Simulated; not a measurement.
**C6H6NO+: geometry and frequencies at several levels**

Aim: geometry and frequencies at several levels, for C6H6NO+, with the cost of each level. Charge +1.

Program: an electronic-structure code. Level of theory: the levels named in each step. These are calculated values, not measurements.

## 1. The structure to begin with

Bond lengths: N1–O2 1.114 Å, C3–C4 1.375 Å, C4–C5 1.393 Å, C5–C6 1.381 Å, C6–C7 1.386 Å, C3–C8 1.366 Å, C7–C8 1.393 Å, C3–H9 1.142 Å, C4–H10 1.077 Å, C5–H11 1.080 Å, C6–H12 1.081 Å, C7–H13 1.078 Å, C8–H14 1.086 Å. Angles (14 of 18 angles, heavy atoms first): C3–C4–C5 116.2°, C4–C3–C8 124.8°, C4–C5–C6 120.7°, C5–C6–C7 121.4°, C6–C7–C8 118.6°, C3–C8–C7 118.3°, C3–C4–H10 123.0°, C5–C4–H10 120.9°, C4–C3–H9 117.2°, C8–C3–H9 118.0°, C4–C5–H11 118.2°, C6–C5–H11 121.1°, C5–C6–H12 119.7°, C7–C6–H12 119.0°.

As a file:

```xyz
14

N    -1.1880    0.8248   -2.3382
O    -0.1634    1.0756   -2.6977
C    -0.5307   -0.0278   -0.0618
C    -1.1546   -0.5423    1.0503
C    -0.3254   -0.8891    2.1149
C     1.0423   -0.7149    2.0285
C     1.6329   -0.1941    0.8884
C     0.8174    0.1575   -0.1845
H    -1.1943    0.2631   -0.9448
H    -2.2215   -0.6770    1.1144
H    -0.7806   -1.2964    3.0055
H     1.6704   -0.9897    2.8642
H     2.7002   -0.0588    0.8176
H     1.2694    0.5668   -1.0833
```

## 2. A rough first relaxation, PBE-D4/def2-SVP

input.yaml reads:

```yaml
crystal:
  periodic: [false, false, false]
  atoms:
    - { symbol: "N", position_ang: [-1.18799, 0.82482, -2.3382] }
    - { symbol: O, position_ang: [-0.16342, 1.07558, -2.6977] }
    - { symbol: C, position_ang: [-0.53068, -0.02778, -0.06179] }
    - { symbol: C, position_ang: [-1.15456, -0.54233, 1.05032] }
    - { symbol: C, position_ang: [-0.32541, -0.88915, 2.11494] }
    - { symbol: C, position_ang: [1.0423, -0.71489, 2.02848] }
    - { symbol: C, position_ang: [1.63295, -0.1941, 0.88838] }
    - { symbol: C, position_ang: [0.81737, 0.15754, -0.18449] }
    - { symbol: H, position_ang: [-1.19434, 0.26309, -0.94477] }
    - { symbol: H, position_ang: [-2.22151, -0.67695, 1.11437] }
    - { symbol: H, position_ang: [-0.78062, -1.2964, 3.00554] }
    - { symbol: H, position_ang: [1.67037, -0.98973, 2.86424] }
    - { symbol: H, position_ang: [2.70018, -0.05881, 0.81758] }
    - { symbol: H, position_ang: [1.2694, 0.56684, -1.08327] }
total_charge: 1
basis:
  gaussian: { orbitals: def2-SVP }
hamiltonian:
  xc: pbe
  dispersion: d4
relax:
  f_tol: 0.03
  max_steps: 200
```

Launch:

```
$ dft run input.yaml --threads 4 --pin off --max-ram 10240MiB --backend cpu --events-out ev --progress --plain --runs-dir out
```

Standard output (excerpt; [...] marks lines left out):

```text
Warning: RAYON_NUM_THREADS=4 ignored (pool sized by the plan → 4); use --threads N
[...]
Functional definition: PBE
[...]
1611 factors; their error is unknown
[...]
mean field -9826.72190700 eV, -361.1253692909 hartree, gradient 2.0e-5 eV, S^2 0.000000; 4 other end points of the search recorded, 0 dependent functions left out
[...]
reference -9826.72194071 eV, -361.1253705299 hartree; 28, 28 occupied and 114, 114 virtual orbitals, 1611 factors
relax step   1: F+E_penalty+E_count = -9827.04426712 eV  Δ(F+E_penalty+E_count) = +0.000e0 eV  max|allowed force component| = 7.900e-1 eV/Å  Δτ_max = 0.0000 Å  (203 SCF iters, accepted)
[...]
relax step   9: F+E_penalty+E_count = -9827.31962862 eV  Δ(F+E_penalty+E_count) = -5.881e-3 eV  max|allowed force component| = 1.565e-1 eV/Å  Δτ_max = 0.0577 Å  (61 SCF iters, accepted)
[...]
relax step  17: F+E_penalty+E_count = -9827.81081759 eV  Δ(F+E_penalty+E_count) = -8.130e-2 eV  max|allowed force component| = 9.726e-1 eV/Å  Δτ_max = 0.1951 Å  (44 SCF iters, accepted)
[...]
relax step  25: F+E_penalty+E_count = -9828.40390630 eV  Δ(F+E_penalty+E_count) = -5.957e-2 eV  max|allowed force component| = 5.868e-1 eV/Å  Δτ_max = 0.1992 Å  (35 SCF iters, accepted)
[...]
relax step  33: F+E_penalty+E_count = -9828.48981190 eV  Δ(F+E_penalty+E_count) = -8.097e-4 eV  max|allowed force component| = 7.345e-2 eV/Å  Δτ_max = 0.0667 Å  (35 SCF iters, accepted)
[...]
reference -9828.12848676 eV, -361.1770601437 hartree; 28, 28 occupied and 114, 114 virtual orbitals, 1611 factors
Total energy: -9828.48991458 eV, -361.1903423712 hartree
Atom 0 at    -0.096008    -0.958226    -1.133984 Å, force    -0.017587    -0.003815    -0.000771 eV/Å
Atom 1 at    -0.288121    -1.182309    -2.214074 Å, force     0.008325     0.003731     0.007554 eV/Å
Atom 2 at    -0.622323     1.003963     0.265245 Å, force     0.007635    -0.000600    -0.003305 eV/Å
Atom 3 at    -1.241261    -0.044343     0.986935 Å, force     0.002185     0.003880    -0.006512 eV/Å
Atom 4 at    -0.455164    -1.074900     1.547028 Å, force    -0.005559    -0.004064    -0.004392 eV/Å
Atom 5 at     0.945136    -1.062861     1.386820 Å, force     0.014705     0.007356    -0.008577 eV/Å
Atom 6 at     1.566856    -0.021530     0.665388 Å, force    -0.007272     0.007426     0.005162 eV/Å
Atom 7 at     0.785057     1.014851     0.103971 Å, force     0.000089    -0.007364     0.000942 eV/Å
Atom 8 at    -1.232705     1.811246    -0.168630 Å, force    -0.000267    -0.001525     0.001203 eV/Å
Atom 9 at    -2.334753    -0.052640     1.113317 Å, force    -0.002260    -0.001698     0.002407 eV/Å
Atom 10 at    -0.938327    -1.887930     2.110197 Å, force     0.003211    -0.000047     0.001851 eV/Å
Atom 11 at     1.556293    -1.866419     1.825477 Å, force    -0.004033    -0.000299     0.001033 eV/Å
Atom 12 at     2.660614    -0.011548     0.541671 Å, force     0.001042    -0.003793     0.001737 eV/Å
Atom 13 at     1.268748     1.830376    -0.455730 Å, force    -0.000215     0.000813     0.001668 eV/Å
Dipole moment:    -0.032718    -0.081396    -0.217485 e Å
```

It took 2.6 min on 4 threads of Intel Xeon Platinum 8259CL at 2.50GHz (Skylake/Cascade Lake), shared host; peak memory 0.24 GiB.

The steps of the relaxation:

```csv
step,E - E(step 1) (eV),largest force component (eV/Å)
1,0.0000,0.7900
2,-0.1754,0.7874
3,-0.2302,0.4386
4,-0.2576,0.3074
5,-0.2654,0.1001
6,-0.2672,0.0448
7,-0.2677,0.0257
8,-0.2695,0.0538
9,-0.2754,0.1565
10,-0.2898,0.2529
11,-0.3119,0.2717
12,-0.3744,0.4215
13,-0.4460,0.4612
14,-0.5151,0.8114
15,-0.6006,0.5468
16,-0.6853,0.5916
17,-0.7666,0.9726
18,-0.8497,1.0675
19,-0.9329,1.1294
20,-0.9346,3.0523
21,-1.0880,0.4770
22,-1.1583,0.2849
23,-1.2229,1.5225
24,-1.3001,0.3598
25,-1.3596,0.5868
26,-1.4003,1.0288
27,-1.4137,1.0234
28,-1.4211,0.7869
29,-1.4392,0.7520
30,-1.3773,2.2902
31,-1.4429,0.1623
32,-1.4447,0.0236
33,-1.4455,0.0735
34,-1.4456,0.0176
```

Step 1 is the start. Step 30 was tried and not accepted.

Before: Bond lengths: N1–O2 1.114 Å, C3–C4 1.375 Å, C4–C5 1.393 Å, C5–C6 1.381 Å, C6–C7 1.386 Å, C3–C8 1.366 Å, C7–C8 1.393 Å, C3–H9 1.142 Å, C4–H10 1.077 Å, C5–H11 1.080 Å, C6–H12 1.081 Å, C7–H13 1.078 Å, C8–H14 1.086 Å. Angles (14 of 18 angles, heavy atoms first): C3–C4–C5 116.2°, C4–C3–C8 124.8°, C4–C5–C6 120.7°, C5–C6–C7 121.4°, C6–C7–C8 118.6°, C3–C8–C7 118.3°, C3–C4–H10 123.0°, C5–C4–H10 120.9°, C4–C3–H9 117.2°, C8–C3–H9 118.0°, C4–C5–H11 118.2°, C6–C5–H11 121.1°, C5–C6–H12 119.7°, C7–C6–H12 119.0°.

After: Bond lengths: N1–O2 1.120 Å, C3–C4 1.415 Å, C4–C5 1.412 Å, C5–C6 1.409 Å, C6–C7 1.411 Å, C3–C8 1.417 Å, C7–C8 1.414 Å, C3–H9 1.101 Å, C4–H10 1.101 Å, C5–H11 1.101 Å, C6–H12 1.101 Å, C7–H13 1.101 Å, C8–H14 1.101 Å. Angles (14 of 18 angles, heavy atoms first): C3–C4–C5 120.0°, C4–C3–C8 119.9°, C4–C5–C6 120.1°, C5–C6–C7 120.1°, C6–C7–C8 120.0°, C3–C8–C7 119.9°, C3–C4–H10 119.9°, C5–C4–H10 120.1°, C4–C3–H9 120.1°, C8–C3–H9 120.0°, C4–C5–H11 119.8°, C6–C5–H11 120.0°, C5–C6–H12 120.0°, C7–C6–H12 119.9°.

## 3. Relaxation, PBE0-D4/def2-TZVP

input.yaml reads:

```yaml
crystal:
  periodic: [false, false, false]
  atoms:
    - { symbol: "N", position_ang: [-0.09600813, -0.95822557, -1.13398377] }
    - { symbol: O, position_ang: [-0.28812136, -1.18230916, -2.21407394] }
    - { symbol: C, position_ang: [-0.62232326, 1.00396272, 0.26524532] }
    - { symbol: C, position_ang: [-1.24126118, -0.04434281, 0.98693505] }
    - { symbol: C, position_ang: [-0.45516402, -1.07490007, 1.54702751] }
    - { symbol: C, position_ang: [0.9451363, -1.06286078, 1.38681982] }
    - { symbol: C, position_ang: [1.56685614, -0.02152966, 0.66538754] }
    - { symbol: C, position_ang: [0.7850567, 1.01485142, 0.10397113] }
    - { symbol: H, position_ang: [-1.23270515, 1.81124631, -0.16863015] }
    - { symbol: H, position_ang: [-2.33475345, -0.05264028, 1.11331739] }
    - { symbol: H, position_ang: [-0.93832736, -1.8879301, 2.11019653] }
    - { symbol: H, position_ang: [1.55629279, -1.86641913, 1.82547693] }
    - { symbol: H, position_ang: [2.6606136, -0.01154841, 0.54167054] }
    - { symbol: H, position_ang: [1.26874839, 1.83037554, -0.45572991] }
total_charge: 1
basis:
  gaussian: { orbitals: def2-TZVP }
hamiltonian:
  xc: pbe0
  dispersion: d4
relax:
  f_tol: 0.004
  max_steps: 150
```

Launch:

```
$ dft run input.yaml --threads 4 --pin off --max-ram 10240MiB --backend cpu --events-out ev --progress --plain --runs-dir out
```

Standard output:

```text
Warning: RAYON_NUM_THREADS=4 ignored (pool sized by the plan → 4); use --threads N
The last accepted step is kept in <dir> (removed where the run ends without a failure and the disk answers)
Engine: dft, x86_64-unknown-linux-gnu
Functional definition: PBE0
  parameter a = 0.25
  parameter kappa = 0.804
  parameter beta = 0.06672455060314922
  exchange = (1 - a)*pbe_x(kappa = kappa, mu = beta*pi^2/3) + a*exact_x
  correlation = pbe_c(beta = beta)
1650 factors; their error is unknown
mean field evaluation 1: about -9823.1903 eV, gradient 7.7e1 eV
mean field evaluation 2: about -9728.0931 eV, gradient 1.8e2 eV
mean field evaluation 4: about -9838.6902 eV, gradient 8.1e0 eV
mean field evaluation 8: about -9838.8220 eV, gradient 4.3e-1 eV
mean field evaluation 16: about -9838.8168 eV, gradient 2.3e-3 eV
mean field -9838.81682795 eV, -361.5698494376 hartree, gradient 2.5e-5 eV, S^2 0.000000; 0 other end points of the search recorded, 0 dependent functions left out
the calculation of the forces begins
reference -9838.81685843 eV, -361.5698505576 hartree; 28, 28 occupied and 256, 256 virtual orbitals, 1650 factors
relax step   1: F+E_penalty+E_count = -9839.12182765 eV  Δ(F+E_penalty+E_count) = +0.000e0 eV  max|allowed force component| = 3.346e0 eV/Å  Δτ_max = 0.0000 Å  (37 SCF iters, accepted)
these checks for a lower state are left out or cut short: starts, cluster_reference, orbital_swaps, neighbouring_geometries, increment
1650 factors; their error is unknown
mean field -9838.92402678 eV, -361.5737889220 hartree, gradient 2.3e-5 eV, S^2 0.000000; 0 other end points of the search recorded, 0 dependent functions left out
the calculation of the forces begins
reference -9838.92405714 eV, -361.5737900377 hartree; 28, 28 occupied and 256, 256 virtual orbitals, 1650 factors
relax step   2: F+E_penalty+E_count = -9839.23511749 eV  Δ(F+E_penalty+E_count) = -1.133e-1 eV  max|allowed force component| = 5.610e-1 eV/Å  Δτ_max = 0.1331 Å  (38 SCF iters, accepted)
these checks for a lower state are left out or cut short: starts, cluster_reference, orbital_swaps, neighbouring_geometries, increment
1650 factors; their error is unknown
mean field evaluation 32: about -9838.9486 eV, gradient 6.2e-2 eV
mean field -9838.94355577 eV, -361.5745065991 hartree, gradient 1.2e-5 eV, S^2 0.000000; 0 other end points of the search recorded, 0 dependent functions left out
the calculation of the forces begins
reference -9838.94358595 eV, -361.5745077082 hartree; 28, 28 occupied and 256, 256 virtual orbitals, 1650 factors
relax step   3: F+E_penalty+E_count = -9839.25341233 eV  Δ(F+E_penalty+E_count) = -1.829e-2 eV  max|allowed force component| = 2.907e-1 eV/Å  Δτ_max = 0.0714 Å  (38 SCF iters, accepted)
these checks for a lower state are left out or cut short: starts, cluster_reference, orbital_swaps, neighbouring_geometries, increment
1650 factors; their error is unknown
mean field -9838.94651920 eV, -361.5746155033 hartree, gradient 1.4e-5 eV, S^2 0.000000; 0 other end points of the search recorded, 0 dependent functions left out
the calculation of the forces begins
reference -9838.94654944 eV, -361.5746166145 hartree; 28, 28 occupied and 256, 256 virtual orbitals, 1650 factors
relax step   4: F+E_penalty+E_count = -9839.25589395 eV  Δ(F+E_penalty+E_count) = -2.482e-3 eV  max|allowed force component| = 1.048e-1 eV/Å  Δτ_max = 0.0446 Å  (35 SCF iters, accepted)
these checks for a lower state are left out or cut short: starts, cluster_reference, orbital_swaps, neighbouring_geometries, increment
1650 factors; their error is unknown
mean field -9838.94945847 eV, -361.5747235192 hartree, gradient 1.7e-5 eV, S^2 0.000000; 0 other end points of the search recorded, 0 dependent functions left out
the calculation of the forces begins
reference -9838.94948865 eV, -361.5747246285 hartree; 28, 28 occupied and 256, 256 virtual orbitals, 1650 factors
relax step   5: F+E_penalty+E_count = -9839.25873066 eV  Δ(F+E_penalty+E_count) = -2.837e-3 eV  max|allowed force component| = 4.648e-2 eV/Å  Δτ_max = 0.0314 Å  (36 SCF iters, accepted)
these checks for a lower state are left out or cut short: starts, cluster_reference, orbital_swaps, neighbouring_geometries, increment
1650 factors; their error is unknown
mean field -9838.94966537 eV, -361.5747311229 hartree, gradient 1.4e-5 eV, S^2 0.000000; 0 other end points of the search recorded, 0 dependent functions left out
the calculation of the forces begins
reference -9838.94969555 eV, -361.5747322320 hartree; 28, 28 occupied and 256, 256 virtual orbitals, 1650 factors
relax step   6: F+E_penalty+E_count = -9839.25887954 eV  Δ(F+E_penalty+E_count) = -1.489e-4 eV  max|allowed force component| = 1.590e-2 eV/Å  Δτ_max = 0.0052 Å  (36 SCF iters, accepted)
these checks for a lower state are left out or cut short: starts, cluster_reference, orbital_swaps, neighbouring_geometries, increment
1650 factors; their error is unknown
mean field evaluation 64: about -9838.9500 eV, gradient 1.2e-5 eV
mean field -9838.94996244 eV, -361.5747420398 hartree, gradient 1.2e-5 eV, S^2 0.000000; 0 other end points of the search recorded, 0 dependent functions left out
the calculation of the forces begins
reference -9838.94999261 eV, -361.5747431484 hartree; 28, 28 occupied and 256, 256 virtual orbitals, 1650 factors
relax step   7: F+E_penalty+E_count = -9839.25913209 eV  Δ(F+E_penalty+E_count) = -2.526e-4 eV  max|allowed force component| = 1.224e-2 eV/Å  Δτ_max = 0.0153 Å  (37 SCF iters, accepted)
these checks for a lower state are left out or cut short: starts, cluster_reference, orbital_swaps, neighbouring_geometries, increment
1650 factors; their error is unknown
mean field -9838.95030825 eV, -361.5747547481 hartree, gradient 1.5e-5 eV, S^2 0.000000; 0 other end points of the search recorded, 0 dependent functions left out
the calculation of the forces begins
reference -9838.95033840 eV, -361.5747558562 hartree; 28, 28 occupied and 256, 256 virtual orbitals, 1650 factors
relax step   8: F+E_penalty+E_count = -9839.25945645 eV  Δ(F+E_penalty+E_count) = -3.244e-4 eV  max|allowed force component| = 9.506e-2 eV/Å  Δτ_max = 0.0418 Å  (37 SCF iters, accepted)
these checks for a lower state are left out or cut short: starts, cluster_reference, orbital_swaps, neighbouring_geometries, increment
1650 factors; their error is unknown
mean field -9838.95029375 eV, -361.5747542154 hartree, gradient 1.4e-5 eV, S^2 0.000000; 0 other end points of the search recorded, 0 dependent functions left out
the calculation of the forces begins
reference -9838.95032391 eV, -361.5747553235 hartree; 28, 28 occupied and 256, 256 virtual orbitals, 1650 factors
relax step   9: F+E_penalty+E_count = -9839.25951108 eV  Δ(F+E_penalty+E_count) = -5.463e-5 eV  max|allowed force component| = 4.267e-2 eV/Å  Δτ_max = 0.0021 Å  (39 SCF iters, accepted)
these checks for a lower state are left out or cut short: starts, cluster_reference, orbital_swaps, neighbouring_geometries, increment
1650 factors; their error is unknown
mean field -9838.95033253 eV, -361.5747556406 hartree, gradient 1.3e-5 eV, S^2 0.000000; 0 other end points of the search recorded, 0 dependent functions left out
the calculation of the forces begins
reference -9838.95036269 eV, -361.5747567486 hartree; 28, 28 occupied and 256, 256 virtual orbitals, 1650 factors
relax step  10: F+E_penalty+E_count = -9839.25952273 eV  Δ(F+E_penalty+E_count) = -1.165e-5 eV  max|allowed force component| = 9.631e-3 eV/Å  Δτ_max = 0.0022 Å  (37 SCF iters, accepted)
these checks for a lower state are left out or cut short: starts, cluster_reference, orbital_swaps, neighbouring_geometries, increment
1650 factors; their error is unknown
mean field -9838.95031593 eV, -361.5747550304 hartree, gradient 1.4e-5 eV, S^2 0.000000; 0 other end points of the search recorded, 0 dependent functions left out
the calculation of the forces begins
reference -9838.95034608 eV, -361.5747561385 hartree; 28, 28 occupied and 256, 256 virtual orbitals, 1650 factors
relax step  11: F+E_penalty+E_count = -9839.25952533 eV  Δ(F+E_penalty+E_count) = -2.597e-6 eV  max|allowed force component| = 9.972e-4 eV/Å  Δτ_max = 0.0018 Å  (37 SCF iters, accepted)
1650 factors; their error is unknown
mean field evaluation 96: about -9838.9496 eV, gradient 7.1e-1 eV
mean field -9838.95031593 eV, -361.5747550304 hartree, gradient 1.4e-5 eV, S^2 0.000000; 1 other end points of the search recorded, 0 dependent functions left out
the calculation of the forces begins
reference -9838.95034608 eV, -361.5747561385 hartree; 28, 28 occupied and 256, 256 virtual orbitals, 1650 factors
Total energy: -9839.25955548 eV, -361.5861193742 hartree
Atom 0 at    -0.097948    -0.931322    -1.119907 Å, force     0.000164     0.000997     0.000603 eV/Å
Atom 1 at    -0.295028    -1.052872    -2.186489 Å, force     0.000029    -0.000383    -0.000670 eV/Å
Atom 2 at    -0.613930     0.966554     0.251481 Å, force     0.000015    -0.000323    -0.000014 eV/Å
Atom 3 at    -1.223368    -0.059033     0.979470 Å, force     0.000020    -0.000538     0.000197 eV/Å
Atom 4 at    -0.444671    -1.064840     1.549327 Å, force     0.000449     0.000428     0.000309 eV/Å
Atom 5 at     0.937771    -1.051085     1.393298 Å, force    -0.000464     0.000277     0.000428 eV/Å
Atom 6 at     1.550353    -0.033137     0.666374 Å, force     0.000034    -0.000630     0.000140 eV/Å
Atom 7 at     0.776709     0.978777     0.094152 Å, force    -0.000128    -0.000122    -0.000293 eV/Å
Atom 8 at    -1.216496     1.752628    -0.189661 Å, force     0.000104     0.000059    -0.000008 eV/Å
Atom 9 at    -2.300145    -0.068250     1.102773 Å, force     0.000117     0.000075    -0.000062 eV/Å
Atom 10 at    -0.918147    -1.857775     2.116210 Å, force     0.000090     0.000068    -0.000251 eV/Å
Atom 11 at     1.540317    -1.833755     1.838945 Å, force    -0.000179     0.000041    -0.000281 eV/Å
Atom 12 at     2.627410    -0.022719     0.546496 Å, force    -0.000094     0.000059    -0.000116 eV/Å
Atom 13 at     1.251214     1.774557    -0.468836 Å, force    -0.000157    -0.000006     0.000018 eV/Å
Dipole moment:    -0.051635    -0.118922    -0.342440 e Å
```

Wall time 3 min (4 threads of Intel Xeon Platinum 8259CL at 2.50GHz (Skylake/Cascade Lake), shared host); peak memory 1.1 GiB.

The steps of the relaxation:

| step | energy from step 1 (eV) | largest force component (eV/Å) |
| --- | --- | --- |
| 1 | 0.0000 | 3.3457 |
| 2 | -0.1133 | 0.5610 |
| 3 | -0.1316 | 0.2907 |
| 4 | -0.1341 | 0.1048 |
| 5 | -0.1369 | 0.0465 |
| 6 | -0.1371 | 0.0159 |
| 7 | -0.1373 | 0.0122 |
| 8 | -0.1376 | 0.0951 |
| 9 | -0.1377 | 0.0427 |
| 10 | -0.1377 | 0.0096 |
| 11 | -0.1377 | 0.0010 |

Step 1 is the start.

Before: Bond lengths: N1–O2 1.120 Å, C3–C4 1.415 Å, C4–C5 1.412 Å, C5–C6 1.409 Å, C6–C7 1.411 Å, C3–C8 1.417 Å, C7–C8 1.414 Å, C3–H9 1.101 Å, C4–H10 1.101 Å, C5–H11 1.101 Å, C6–H12 1.101 Å, C7–H13 1.101 Å, C8–H14 1.101 Å. Angles (14 of 18 angles, heavy atoms first): C3–C4–C5 120.0°, C4–C3–C8 119.9°, C4–C5–C6 120.1°, C5–C6–C7 120.1°, C6–C7–C8 120.0°, C3–C8–C7 119.9°, C3–C4–H10 119.9°, C5–C4–H10 120.1°, C4–C3–H9 120.1°, C8–C3–H9 120.0°, C4–C5–H11 119.8°, C6–C5–H11 120.0°, C5–C6–H12 120.0°, C7–C6–H12 119.9°.

After: Bond lengths: N1–O2 1.091 Å, C3–C4 1.398 Å, C4–C5 1.394 Å, C5–C6 1.391 Å, C6–C7 1.393 Å, C3–C8 1.400 Å, C7–C8 1.396 Å, C3–H9 1.084 Å, C4–H10 1.084 Å, C5–H11 1.084 Å, C6–H12 1.084 Å, C7–H13 1.084 Å, C8–H14 1.084 Å. Angles (14 of 18 angles, heavy atoms first): C3–C4–C5 119.9°, C4–C3–C8 119.9°, C4–C5–C6 120.1°, C5–C6–C7 120.2°, C6–C7–C8 120.0°, C3–C8–C7 119.9°, C3–C4–H10 119.9°, C5–C4–H10 120.2°, C4–C3–H9 120.1°, C8–C3–H9 120.0°, C4–C5–H11 119.9°, C6–C5–H11 120.0°, C5–C6–H12 120.0°, C7–C6–H12 119.9°.

(Continued in part 2 of 2.)
